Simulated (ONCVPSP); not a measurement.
# Os: generating and testing an ONCV potential

Aim: build the potential from the settings below, then test how well it stands in for the atom: other configurations, scattering, ghost states and the plane-wave cutoff that it needs.

Method: ONCVPSP 4.0.1.1 (patched build), LDA (Perdew-Wang 92), scalar-relativistic.

### 1 The design

Typed settings, in words:

```
element                 : osmium (Os, Z = 76)
type                    : optimised norm-conserving Vanderbilt (ONCV)
frozen core             : [Kr] 4d10 4f14 5s2
valence charge          : 14
reference configuration : 5p6 5d6 6s2
partial waves           : 6s: rc 2.60 bohr, ncon 4, nbas 7, qcut 2.4 1/bohr, 1 projector; 5p: rc 1.90 bohr, ncon 4, nbas 7, qcut 7.1 1/bohr, 2 projectors, debl 2.4 Ha; 5d: rc 2.60 bohr, ncon 4, nbas 9, qcut 5.9 1/bohr, 2 projectors, debl 2 Ha
local potential         : polynomial inside 1.55 bohr (lpopt 5, dvloc0 3 Ha)
core correction         : not asked for
```

An earlier all-electron run gives the scale for the radii.

All-electron outer shells of the reference configuration (LDA (PZ), scalar-relativistic, ld1.x):

| shell | level (eV) | outermost node (bohr) | outermost maximum (bohr) |
| --- | --- | --- | --- |
| 4f | -52.30 | – | 0.40 |
| 5p | -51.05 | 0.55 | 1.03 |
| 5d | -6.46 | 0.60 | 1.36 |
| 6s | -6.39 | 1.20 | 2.48 |
| 6p | -1.40 | 1.43 | 3.51 |

### 2 The generation run

The input, Os.dat:

```
# ATOM AND REFERENCE CONFIGURATION
# atsym  z   nc   nv     iexc    psfile
  Os 76.00   11    3  -001012      upf
#
#   n    l    f
    1    0    2.00
    2    0    2.00
    2    1    6.00
    3    0    2.00
    3    1    6.00
    3    2   10.00
    4    0    2.00
    4    1    6.00
    4    2   10.00
    4    3   14.00
    5    0    2.00
    5    1    6.00
    5    2    6.00
    6    0    2.00
#
# PSEUDOPOTENTIAL AND OPTIMIZATION
# lmax
    2
#
#   l,   rc,      ep,       ncon, nbas, qcut
    0    2.60    0.00    4    7    2.40
    1    1.90    0.00    4    7    7.10
    2    2.60    0.00    4    9    5.90
#
# LOCAL POTENTIAL
# lloc, lpopt,  rc(5),   dvloc0
    4    5    1.55    3.00
#
# VANDERBILT-KLEINMAN-BYLANDER PROJECTORs
# l, nproj, debl
    0    1    2.80
    1    2    2.40
    2    2    2.00
#
# MODEL CORE CHARGE
# icmod, fcfact, rcfact
    0    0.00    0.00
#
# LOG DERIVATIVE ANALYSIS
# epsh1, epsh2, depsh
   -3.00    5.00    0.02
#
# OUTPUT GRID
# rlmax, drl
    6.00    0.01
#
# TEST CONFIGURATIONS
# ncnf
    4
# nvcnf
#   n    l    f
    3
    5    1    6.00
    5    2    6.00
    6    0    1.00
#
    3
    5    1    6.00
    5    2    6.00
    6    0    0.00
#
    3
    5    1    6.00
    5    2    5.00
    6    0    0.00
#
    3
    5    1    6.00
    5    2    5.00
    6    0    2.00
#
```

Launch:

```
$ oncvpsp.x < Os.dat > Os.out
```

Output in Os.out (without the consistency checks and plot data):

```text
ONCVPSP  (Optimized Norm-Conservinng Vanderbilt PSeudopotential)
scalar-relativistic version 4.0.1.1, modified

#   n    l    f        energy (Ha)
    1    0    2.00    -2.7128288E+03
    2    0    2.00    -4.7250989E+02
    2    1    6.00    -4.1157040E+02
    3    0    2.00    -1.0994365E+02
    3    1    6.00    -9.2054561E+01
    3    2   10.00    -7.2043577E+01
    4    0    2.00    -2.3176910E+01
    4    1    6.00    -1.7307624E+01
    4    2   10.00    -1.0022327E+01
    4    3   14.00    -1.9218142E+00
    5    0    2.00    -3.3749736E+00
    5    1    6.00    -1.8762239E+00
    5    2    6.00    -2.3746054E-01
    6    0    2.00    -2.3442202E-01

Reference configufation results
  iterations    27
  all-electron total energy (Ha)   -1.72440166D+04

Begin loop to  construct optimized pseudo wave functions
and semi-local pseudopoentials for all angular momenta

Calculating optimized projector #   1

 for l=   0

    Fraction of norm inside rc  0.416623
    Optimizing pswf for qcut=   2.41 a_B^-1,  ecut=   2.90 Ha
    Residual kinetic energy error=  4.25D-03 Ha

    Energy error per electron        Cutoff
         Ha          eV             Ha
         0.01000     0.27211        2.32
         0.00100     0.02721        7.14
         0.00010     0.00272       15.97
         0.00001     0.00027       19.29

   Wellstate for l =  1  n =  7
     eigenvalue =   0.5238
     asymptotic potential =   1.0238
     half-point radius =  6.3544

Calculating optimized projector #   1

 for l=   1

    Fraction of norm inside rc  0.947642
    Optimizing pswf for qcut=   7.09 a_B^-1,  ecut=  25.16 Ha
    Residual kinetic energy error=  2.10D-07 Ha

    Energy error per electron        Cutoff
         Ha          eV             Ha
         0.01000     0.27211       10.49
         0.00100     0.02721       13.28
         0.00010     0.00272       15.51
         0.00001     0.00027       17.39

Calculating optimized projector #   2

 for l=   1

    Fraction of norm inside rc  0.058125
    Optimizing pswf for qcut=   7.09 a_B^-1,  ecut=  25.16 Ha
    Residual kinetic energy error=  2.62D-06 Ha

    Energy error per electron        Cutoff
         Ha          eV             Ha
         0.01000     0.27211        7.98
         0.00100     0.02721       10.79
         0.00010     0.00272       13.69
         0.00001     0.00027       22.06

   Wellstate for l =  2  n =  7
     eigenvalue =   1.7625
     asymptotic potential =   2.2625
     half-point radius =  4.2732

Calculating optimized projector #   1

 for l=   2

    Fraction of norm inside rc  0.852847
    Optimizing pswf for qcut=   5.90 a_B^-1,  ecut=  17.43 Ha
    Residual kinetic energy error=  1.07D-06 Ha

    Energy error per electron        Cutoff
         Ha          eV             Ha
         0.01000     0.27211       10.03
         0.00100     0.02721       12.53
         0.00010     0.00272       14.37
         0.00001     0.00027       16.13

Calculating optimized projector #   2

 for l=   2

    Fraction of norm inside rc  0.281003
    Optimizing pswf for qcut=   5.90 a_B^-1,  ecut=  17.43 Ha
    Residual kinetic energy error=  1.15D-05 Ha

    Energy error per electron        Cutoff
         Ha          eV             Ha
         0.01000     0.27211       11.23
         0.00100     0.02721       13.67
         0.00010     0.00272       15.77
         0.00001     0.00027       17.80

Construct Vanderbilt / Kleinmman-Bylander projectors

B matrix Hermiticity error, ll=   1
   1   2   -2.5254E-04

  Orthonormal projector coefficients  1.6700E+00 -8.5398E-01

B matrix Hermiticity error, ll=   2
   1   2   -1.8995E-04

  Orthonormal projector coefficients -8.0891E-01 -2.5189E-01

Pseudoatom total energy  -64.452111

Diagnostic tests using Vanderbilt-Kleinman-Bylander pseudopotentials
  1 or more projectors used as specified by nproj input data

   l    rcore       rmatch      e in        delta e   norm test  slope test

   0   2.6109879   2.6902632  -0.2344220  -0.0000007   0.9999997   1.0000094

   1   1.9015681   1.9593038  -1.8762239   0.0000015   1.0002007   1.0001993
   1   1.9015681   1.9593038   0.5237761   0.0000182   1.0002034   1.0002034

   2   2.6109879   2.6902632  -0.2374605  -0.0000009   1.0000847   1.0000886
   2   2.6109879   2.6902632   1.7625395   0.0000155   1.0001028   1.0001028

 Testing for bound ghosts
   n   l    E NL Schr. Eq   E Basis Diag.   E Cutoff

       0                       -1.538371     18.37  WARNING - GHOST(-)
   1   0       -0.234423       -0.233154     18.37

   2   1       -1.876222       -1.876221     62.10

   3   2       -0.237461       -0.237365     65.13

 Testing for highly-localized positive-energy ghosts
       l    <radius>/rc     E Basis Diag.   E Cutoff

Test configuration 0

   n   l     f        eae           eps        diff
   1   0  2.0000-2712.82878198
   2   0  2.0000 -472.50988726
   2   1  6.0000 -411.57039579
   3   0  2.0000 -109.94364875
   3   1  6.0000  -92.05456126
   3   2 10.0000  -72.04357728
   4   0  2.0000  -23.17690974
   4   1  6.0000  -17.30762397
   4   2 10.0000  -10.02232734
   4   3 14.0000   -1.92181420
   5   0  2.0000   -3.37497359
   5   1  6.0000   -1.87622392   -1.87622238    1.54D-06
   5   2  6.0000   -0.23746054   -0.23746149   -9.47D-07
   6   0  2.0000   -0.23442202   -0.23442276   -7.31D-07

    Total energies and differences
      AE_ref= -1.72440166D+04  AE_tst= -1.72440166D+04  dif=  0.00D+00
      PS_ref= -6.44521111D+01  PS_tst= -6.44521111D+01  dif= -2.84D-13
      PSP excitation error=  2.84D-13

Test configuration 1

   n   l     f        eae           eps        diff
   1   0  2.0000-2713.12850269
   2   0  2.0000 -472.80742472
   2   1  6.0000 -411.86800208
   3   0  2.0000 -110.24155957
   3   1  6.0000  -92.35247278
   3   2 10.0000  -72.34130624
   4   0  2.0000  -23.47499715
   4   1  6.0000  -17.60569428
   4   2 10.0000  -10.32031533
   4   3 14.0000   -2.21979924
   5   0  2.0000   -3.67327434
   5   1  6.0000   -2.17515328   -2.17329347    1.86D-03
   5   2  6.0000   -0.52925839   -0.52914789    1.10D-04
   6   0  1.0000   -0.49491513   -0.49511502   -2.00D-04

    Total energies and differences
      AE_ref= -1.72440166D+04  AE_tst= -1.72436544D+04  dif=  3.62D-01
      PS_ref= -6.44521111D+01  PS_tst= -6.40897145D+01  dif=  3.62D-01
      PSP excitation error= -2.06D-04

Test configuration 2

   n   l     f        eae           eps        diff
   1   0  2.0000-2713.46823949
   2   0  2.0000 -473.14418471
   2   1  6.0000 -412.20486468
   3   0  2.0000 -110.57849465
   3   1  6.0000  -92.68940984
   3   2 10.0000  -72.67804517
   4   0  2.0000  -23.81202933
   4   1  6.0000  -17.94269412
   4   2 10.0000  -10.65718904
   4   3 14.0000   -2.55653348
   5   0  2.0000   -4.00949116
   5   1  6.0000   -2.51123760   -2.50701294    4.22D-03
   5   2  6.0000   -0.85362412   -0.85341835    2.06D-04

    Total energies and differences
      AE_ref= -1.72440166D+04  AE_tst= -1.72430195D+04  dif=  9.97D-01
      PS_ref= -6.44521111D+01  PS_tst= -6.34542034D+01  dif=  9.98D-01
      PSP excitation error= -8.41D-04

Test configuration 3

psatom: WARNING lschvkbb convergence error n,l,iter=   1   0  45
ea(ii),et,emin,emax -9.582345E-01 -9.801050E-01 -9.801050E-01 -9.801050E-01
run_config: WARNING for fully non-local PS atom, stg. 1
 WARNING no output for configuration 4

Test configuration 4

   n   l     f        eae           eps        diff
   1   0  2.0000-2713.24001765
   2   0  2.0000 -472.92380588
   2   1  6.0000 -411.98423985
   3   0  2.0000 -110.35601490
   3   1  6.0000  -92.46692857
   3   2 10.0000  -72.45633765
   4   0  2.0000  -23.58882813
   4   1  6.0000  -17.71956503
   4   2 10.0000  -10.43434941
   4   3 14.0000   -2.33330039
   5   0  2.0000   -3.78205487
   5   1  6.0000   -2.27689608   -2.27763887   -7.43D-04
   5   2  5.0000   -0.60401898   -0.60273667    1.28D-03
   6   0  2.0000   -0.53137423   -0.53098348    3.91D-04

    Total energies and differences
      AE_ref= -1.72440166D+04  AE_tst= -1.72436012D+04  dif=  4.15D-01
      PS_ref= -6.44521111D+01  PS_tst= -6.40372022D+01  dif=  4.15D-01
      PSP excitation error=  4.97D-04
```

It took 5.6 s on 1 thread of Intel Xeon Platinum 8259CL at 2.50GHz, shared host.

All-electron and pseudo partial waves u(r) = r·R(r), from the program's wave files:

```tsv
r (bohr)	6s AE	6s PS	5d AE	5d PS
0.130	-0.1293	0.0078	0.2299	0.0031
0.260	0.1102	0.0186	-0.2026	0.0236
0.390	0.1686	0.0345	-0.3658	0.0743
0.520	-0.0450	0.0564	-0.1809	0.1597
0.650	-0.2387	0.0839	0.1101	0.2755
0.780	-0.3118	0.1160	0.3752	0.4092
0.910	-0.2760	0.1519	0.5727	0.5442
1.040	-0.1720	0.1916	0.7010	0.6637
1.170	-0.0368	0.2359	0.7723	0.7543
1.300	0.1040	0.2857	0.8012	0.8092
1.430	0.2354	0.3412	0.8004	0.8278
1.560	0.3498	0.4011	0.7798	0.8154
1.690	0.4443	0.4623	0.7469	0.7807
1.820	0.5189	0.5206	0.7069	0.7326
1.950	0.5750	0.5715	0.6632	0.6793
2.080	0.6148	0.6115	0.6182	0.6263
2.210	0.6404	0.6388	0.5736	0.5766
2.340	0.6542	0.6538	0.5304	0.5310
2.470	0.6582	0.6582	0.4891	0.4891
2.600	0.6543	0.6543	0.4501	0.4500
2.730	0.6441	0.6441	0.4135	0.4135
2.860	0.6289	0.6289	0.3794	0.3794
2.990	0.6100	0.6100	0.3478	0.3478
3.120	0.5881	0.5881	0.3185	0.3185
3.250	0.5643	0.5643	0.2916	0.2915
3.380	0.5392	0.5392	0.2667	0.2667
```

### 3 Transferability, from the output's test configurations

1 test gave no usable energy difference (5p6 5d5 6s0).

The tests as a table, with energies relative to 5p6 5d6 6s2.

```tsv
valence configuration	charge	ΔE all-electron (eV)	error AE − PS (meV)
5p6 5d6 6s1	+1	9.856	-5.6
5p6 5d6 6s0	+2	27.132	-23
5p6 5d5 6s2	+1	11.304	+14
```

### 4 Does it scatter like the atom?

Taken from the files of the generation run. The phase is arctan(r·R′/R) of the radial function R, unwrapped, with energies in Ha. A pole is an energy at which the radial function vanishes at the test radius. The pseudo phase is shifted by a multiple of π to meet the all-electron one at the reference energy. Levels narrower than the energy grid can be missing from the poles. The last column is the largest difference on the grid between −0.5 and +0.5 Ha.

```tsv
channel	radius (bohr)	reference (Ha)	poles AE	poles PS	window around the reference with phases within 0.05 rad (Ha)	largest difference near zero (rad)
s	2.64	-0.23	0.85	-1.53, 0.79, 3.56	-1.5 to 1.3	0.004
p	1.92	-1.88	-1.56	-1.56	the whole range	0.000
d	2.64	-0.24	-0.02, 3.09	-0.02, 3.10	below 4.8	0.000
```

Phases (rad) along the scan:

```tsv
E (Ha)	s AE	s PS	p AE	p PS
-2.98	1.370	4.504	1.120	1.120
-2.54	1.341	4.476	0.817	0.817
-2.10	1.301	4.434	-0.814	-0.814
-1.66	1.236	4.343	-1.519	-1.519
-1.22	1.105	1.114	-1.691	-1.691
-0.78	0.710	0.710	-1.795	-1.795
-0.34	-0.652	-0.653	-1.898	-1.898
0.10	-1.307	-1.308	-2.039	-2.039
0.54	-1.496	-1.503	-2.289	-2.289
0.98	-1.598	-1.617	-2.827	-2.827
1.42	-1.685	-1.745	-3.636	-3.637
1.86	-1.804	-2.132	-4.126	-4.127
2.30	-2.091	-4.168	-4.350	-4.352
2.74	-3.436	-4.550	-4.470	-4.472
3.18	-4.320	-4.656	-4.544	-4.547
3.62	-4.514	-4.720	-4.596	-4.599
4.06	-4.596	-4.778	-4.635	-4.638
4.50	-4.645	-4.854	-4.667	-4.671
4.94	-4.680	-5.020	-4.694	-4.699
```

### 5 Convergence and ghost test

Read off the output, the cutoffs (Ha) at which the residual kinetic energy of the hardest occupied pseudo-wave falls to 1 and 0.1 mHa per electron: 13 Ha and 16 Ha.

The program's own ghost test: GHOST(-) flagged for s at -41.9 eV; no localised positive-energy state flagged.

Cutoff (Ha) at which the first wave of each channel reaches a given error (Ha per electron):

```tsv
error	s	p	d
1.0e-02	2.3	10.5	10.0
3.2e-03	3.1	11.9	11.3
1.0e-03	7.1	13.3	12.5
3.2e-04	13.7	14.5	13.4
1.0e-04	16.0	15.5	14.4
3.2e-05	17.6	16.4	15.3
1.0e-05	19.3	17.4	16.1
```

### 6 What came out

```
                                                quantity                                       value
  cutoffs for 1 and 0.1 mHa per electron, occupied waves                             13 Ha and 16 Ha
                                            bound ghosts                              s at -41.86 eV
                                          GHOST(+) flags                          none at low energy
                            largest test error (AE − PS)  -23 meV, for 5p6 5d6 6s0 (1 test unsolved)
largest phase difference near zero energy, channels read                                   0.004 rad
```

What this shows: It has a bound ghost (s), a state that the atom doesn't have, and that rules the file out. The worst unpolarised test, 5p6 5d6 6s0, is off by 23 meV on 27.1 eV; by total energies transferability rates as good where solved. Atomic tests can pass in spite of a ghost, since they solve only for the levels asked. Of the tests 1 gave no usable energy difference, which is a warning in itself. The potential is soft on the atom at that tolerance: the looser tolerance needs 13 Ha. Near zero energy the phases of the channels with partial waves agree within 0.004 rad. The pseudo curves have a pole with no partner nearby in the atom's: s at -1.53 Ha. Note that the frozen 4f shell (-52 eV) lies hardly deeper, if at all, than the valence 5p shell (-51 eV). All of this concerns the isolated atom, not yet a solid.
